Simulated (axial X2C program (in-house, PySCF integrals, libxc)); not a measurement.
# NCmN: the levels of the configuration f(δφ)3 s1 f(π)0

Aim: the spin–orbit levels of NCmN that arise from the configuration f(δφ)3 s1 f(π)0 of Cm.

Program: an in-house X2C program for linear molecules on PySCF integrals. Level of theory: two-component X2C, average-of-configuration Hartree–Fock and CI in the open shells. These are calculated values, not measurements.

All values are calculated.

## 1. Set-up

Contents of task.json:

```json
{"zs": [7, 96, 7], "q": 0, "bas": ["dyall-v3z", "dyall-v3z", "dyall-v3z"], "r0": 1.72, "metal": 1, "shells": [[3, [2, 3], 3], [0, [0], 1], [3, [1], 0]], "fix": 0, "emax": 3.5, "nroots": 6}
```

Keys: zs atomic numbers; q charge; bas basis sets; r0 starting distance in Å; metal index of the metal atom; shells open shells as [l, |m| values, electrons]; fix electron count of the first shell held; emax energy window in eV; nroots roots for each Ω.

The run is started by

```sh
python soci.py task.json out
```

Two-component X2C with atomic mean-field Coulomb and Gaunt terms, basis N dyall-v3z, Cm dyall-v3z (cores contracted in-house). Orbitals come from Hartree–Fock averaged over the configuration Cm f(δφ)3 s1 f(π)0; CI then distributes these electrons over the f(δφ), s, f(π) shells of Cm.

## 2. CI at N–Cm–N held linear, both bonds 1.615 Å

Output:

```text
average of configuration f(δφ)3 s1 f(π)0
basis functions 295  fitting functions 1439
iter      average energy  largest gradient
   1     -31367.440825585   8.82e+01
   2     -31372.317796963   8.10e+01
   3     -31375.356890761   7.72e+01
   4     -31376.725832372   7.30e+01
   5     -31378.545950618   6.71e+01
   6     -31381.306411173   4.77e+01
   7     -31382.847599356   3.28e+01
   8     -31383.940770215   1.85e+01
   9     -31384.270366968   2.68e+00
  10     -31384.347116223   2.87e+00
  11     -31384.478674662   6.40e-01
  12     -31384.544099594   1.57e+00
  13     -31384.616701160   2.00e+00
  14     -31384.665852595   1.14e+00
  15     -31384.685016149   5.63e-01
  16     -31384.691041601   3.92e-01
  17     -31384.695315520   1.09e-01
  18     -31384.696424401   1.28e-01
  19     -31384.696963969   1.05e-01
  20     -31384.697161700   3.72e-02
  21     -31384.697264786   1.79e-02
  22     -31384.697302266   1.59e-02
  23     -31384.697327608   2.10e-02
  24     -31384.697338740   9.56e-03
  25     -31384.697341860   3.05e-03
  26     -31384.697342589   1.78e-03
  27     -31384.697342883   1.99e-03
  28     -31384.697343032   2.10e-03
  29     -31384.697343103   1.59e-03
  30     -31384.697343148   7.41e-04
  31     -31384.697343170   4.05e-04
  32     -31384.697343181   3.44e-04
  33     -31384.697343188   1.84e-04
  34     -31384.697343191   1.60e-04
  35     -31384.697343192   1.59e-04
  36     -31384.697343193   1.09e-04
  37     -31384.697343194   4.61e-05
  38     -31384.697343194   4.40e-05
  39     -31384.697343194   2.04e-05
  40     -31384.697343195   1.18e-05
converged
CI levels
2*Omega        energy/Eh    cm-1   g(par)  dipole/D  leading shell counts
    0    -31384.81696775        0   0.000   -0.000  {'4 0 0': 0.565, '3 0 1': 0.428}
    2    -31384.80569672     2474   0.909   -0.000  {'3 1 0': 0.996}
    4    -31384.80412589     2818   1.391    0.000  {'3 0 1': 0.998}
    4    -31384.80287656     3093   3.167   -0.000  {'3 1 0': 0.997}
    2    -31384.79575319     4656   3.200   -0.000  {'4 0 0': 0.567, '3 0 1': 0.425}
    4    -31384.78991274     5938   2.279   -0.000  {'3 1 0': 0.999}
    6    -31384.78947393     6034   6.301   -0.000  {'3 1 0': 0.999}
    6    -31384.78718505     6537   4.693   -0.000  {'3 0 1': 0.996}
    0    -31384.78435236     7158   0.000   -0.000  {'3 0 1': 0.813, '4 0 0': 0.185}
    2    -31384.78383780     7271   1.981   -0.000  {'3 0 1': 0.851, '4 0 0': 0.138}
    2    -31384.78203703     7666   1.827   -0.000  {'3 0 1': 0.998}
    4    -31384.77862770     8415   5.897   -0.000  {'3 0 1': 0.611, '4 0 0': 0.382}
    0    -31384.77372120     9492   0.000   -0.000  {'3 1 0': 0.991}
    0    -31384.77372052     9492   0.000   -0.000  {'3 1 0': 0.991}
    4    -31384.77346766     9547   5.743   -0.000  {'3 0 1': 0.586, '4 0 0': 0.41}
    2    -31384.77147225     9985   0.597   -0.000  {'3 1 0': 0.994}
    0    -31384.77133432    10015   0.000   -0.000  {'3 0 1': 0.626, '4 0 0': 0.368}
    6    -31384.77074247    10145   5.310   -0.000  {'3 0 1': 0.995}
    4    -31384.77070000    10155   0.982    0.000  {'3 0 1': 0.998}
    8    -31384.77020186    10264   8.755    0.000  {'3 0 1': 0.921, '4 0 0': 0.078}
    8    -31384.76906851    10513  10.199   -0.000  {'3 1 0': 0.999}
    6    -31384.76838342    10663   7.605   -0.000  {'3 1 0': 0.995}
    2    -31384.76694282    10979   0.086   -0.000  {'3 1 0': 0.993}
    6    -31384.76618903    11145   6.137   -0.000  {'3 1 0': 0.999}
    0    -31384.76359615    11714   0.000   -0.000  {'3 0 1': 0.929, '4 0 0': 0.059}
    6    -31384.76030092    12437   8.354   -0.000  {'3 0 1': 0.996}
   10    -31384.75818058    12902  11.760   -0.000  {'3 0 1': 0.767, '4 0 0': 0.23}
    0    -31384.75730202    13095   0.000   -0.000  {'3 0 1': 0.851, '4 0 0': 0.137}
    8    -31384.75691905    13179   8.812   -0.000  {'3 0 1': 0.903, '4 0 0': 0.095}
   10    -31384.75651701    13267  12.154   -0.000  {'3 0 1': 0.618, '4 0 0': 0.38}
   12    -31384.75366636    13893  13.847   -0.000  {'3 0 1': 0.57, '4 0 0': 0.425}
    8    -31384.75303789    14031  11.371   -0.000  {'3 1 0': 0.996}
   10    -31384.75147269    14375  13.725   -0.000  {'3 1 0': 0.998}
   16    -31384.74725541    15300  14.383   -0.000  {'3 0 1': 0.996}
    8    -31384.74612840    15547   9.704    0.000  {'3 1 0': 0.998}
    8    -31384.74584917    15609  11.626   -0.000  {'3 0 1': 0.998}
   12    -31384.74506524    15781  10.050   -0.000  {'3 1 0': 0.992}
   14    -31384.74382652    16053  13.712   -0.000  {'3 1 0': 0.994}
   16    -31384.74154177    16554  16.576   -0.000  {'3 1 0': 0.999}
   14    -31384.74141807    16581  12.857   -0.000  {'3 1 0': 0.998}
    0    -31384.73529084    17926   0.000   -0.000  {'3 0 1': 0.981}
   14    -31384.73392363    18226  12.127   -0.000  {'3 0 1': 0.997}
    0    -31384.73317035    18391   0.000   -0.000  {'4 0 0': 0.516, '3 0 1': 0.476}
   12    -31384.72980502    19130  12.850   -0.000  {'3 0 1': 0.747, '4 0 0': 0.25}
   10    -31384.72865537    19382  10.639   -0.000  {'3 0 1': 0.737, '4 0 0': 0.259}
   14    -31384.72737892    19662  14.541   -0.000  {'3 0 1': 0.972}
   18    -31384.71909707    21480  18.256   -0.000  {'3 0 1': 1.0}
   10    -31384.71692298    21957  11.045   -0.000  {'3 0 1': 0.904, '4 0 0': 0.088}
   12    -31384.71489569    22402  11.643   -0.000  {'3 0 1': 0.959}
    0    -31384.71479123    22425   0.000   -0.000  {'3 0 1': 0.612, '4 0 0': 0.367}
   20    -31384.71439923    22511  21.263   -0.000  {'3 0 1': 0.537, '4 0 0': 0.463}
    0    -31384.70780635    23958   0.000   -0.000  {'3 0 1': 0.646, '4 0 0': 0.335}
   16    -31384.70699010    24137  16.037   -0.000  {'3 0 1': 0.992}
   14    -31384.70664068    24214  15.062   -0.000  {'3 0 1': 0.504, '4 0 0': 0.495}
   18    -31384.70524627    24520  20.005   -0.000  {'3 1 0': 1.0}
   16    -31384.70340537    24924  16.016   -0.000  {'3 1 0': 1.0}
   10    -31384.70143935    25356   9.826   -0.000  {'4 0 0': 0.543, '3 0 1': 0.445}
    0    -31384.70093289    25467   0.000   -0.000  {'3 0 1': 0.597, '4 0 0': 0.37, '2 0 2': 0.032}
   16    -31384.69578793    26596  17.940   -0.000  {'3 0 1': 1.0}
   12    -31384.69312978    27179  13.099   -0.000  {'4 0 0': 0.498, '3 0 1': 0.489}
   16    -31384.69228573    27365  17.527   -0.000  {'3 1 0': 0.993}
   14    -31384.69097078    27653  13.594   -0.000  {'3 1 0': 0.994}
```

This distance lies near the minimum of the configuration average. Dipoles in the output refer to the first atom as origin.

Run time: 6.3 s. Hardware: 1 thread of Arm Neoverse V2, shared host; peak memory 0.6 GiB.

Active spinors (ω > 0; filled shells left out):

```
shell    ω  ε (eV)                    character
f(δφ)  5/2   -4.48                    100% Cm f
f(δφ)  3/2   -4.35                     97% Cm f
f(δφ)  5/2   -3.28                    100% Cm f
f(δφ)  7/2   -3.10                    100% Cm f
    s  1/2   -2.31  61% Cm s, 23% Cm d, 10% N p
 f(π)  1/2    1.22  39% Cm f, 31% Cm p, 28% N p
 f(π)  3/2    1.73  35% Cm f, 32% Cm p, 30% N p
```

The levels:

```
Ω  energy (cm⁻¹)    g∥                  configuration
0              0  0.00  56% f(δφ)4 + 43% f(δφ)3 f(π)1
1           2474  0.91                 100% f(δφ)3 s1
2           2818  1.39              100% f(δφ)3 f(π)1
2           3093  3.17                 100% f(δφ)3 s1
1           4656  3.20  57% f(δφ)4 + 42% f(δφ)3 f(π)1
2           5938  2.28                 100% f(δφ)3 s1
3           6034  6.30                 100% f(δφ)3 s1
3           6537  4.69              100% f(δφ)3 f(π)1
0           7158  0.00  81% f(δφ)3 f(π)1 + 18% f(δφ)4
1           7271  1.98  85% f(δφ)3 f(π)1 + 14% f(δφ)4
1           7666  1.83              100% f(δφ)3 f(π)1
2           8415  5.90  61% f(δφ)3 f(π)1 + 38% f(δφ)4
0           9492  0.00                  99% f(δφ)3 s1
0           9492  0.00                  99% f(δφ)3 s1
2           9547  5.74  59% f(δφ)3 f(π)1 + 41% f(δφ)4
1           9985  0.60                  99% f(δφ)3 s1
0          10015  0.00  63% f(δφ)3 f(π)1 + 37% f(δφ)4
3          10145  5.31              100% f(δφ)3 f(π)1
2          10155  0.98              100% f(δφ)3 f(π)1
4          10264  8.76   92% f(δφ)3 f(π)1 + 8% f(δφ)4
```

g∥ is the magnitude of 2⟨Lz + ge Sz⟩ for the +Ω component.

## 3. What came out

| quantity | value |
| --- | --- |
| lowest level of the model | Ω = 0, g∥ = 0.00, 56% f(δφ)4 + 43% f(δφ)3 f(π)1 |
| next level | Ω = 1, 2474 cm⁻¹ higher |

What this shows: There is no dynamic correlation: spin–orbit spacings and, for f shells, spacings inside one term are the most reliable numbers, splittings between terms come out too wide, and energies between configurations are not reliable, so the lowest level need not be the ground state of the molecule. At most 6 roots were kept for each Ω > 0 (twice that for Ω = 0) within 3.5 eV of the lowest, so higher up levels can be missing between those listed; levels with Ω > 0 are doubly degenerate and listed once, Ω = 0 levels singly. Some active spinors are only partly of the character that their shell is named for, so the shell names and counts are nominal. States that fill the shells left empty in the average are placed too high. Along the bond the averaged SCF switches between close solutions, so this one may not be the lowest. The molecule was held linear; bending was not examined.
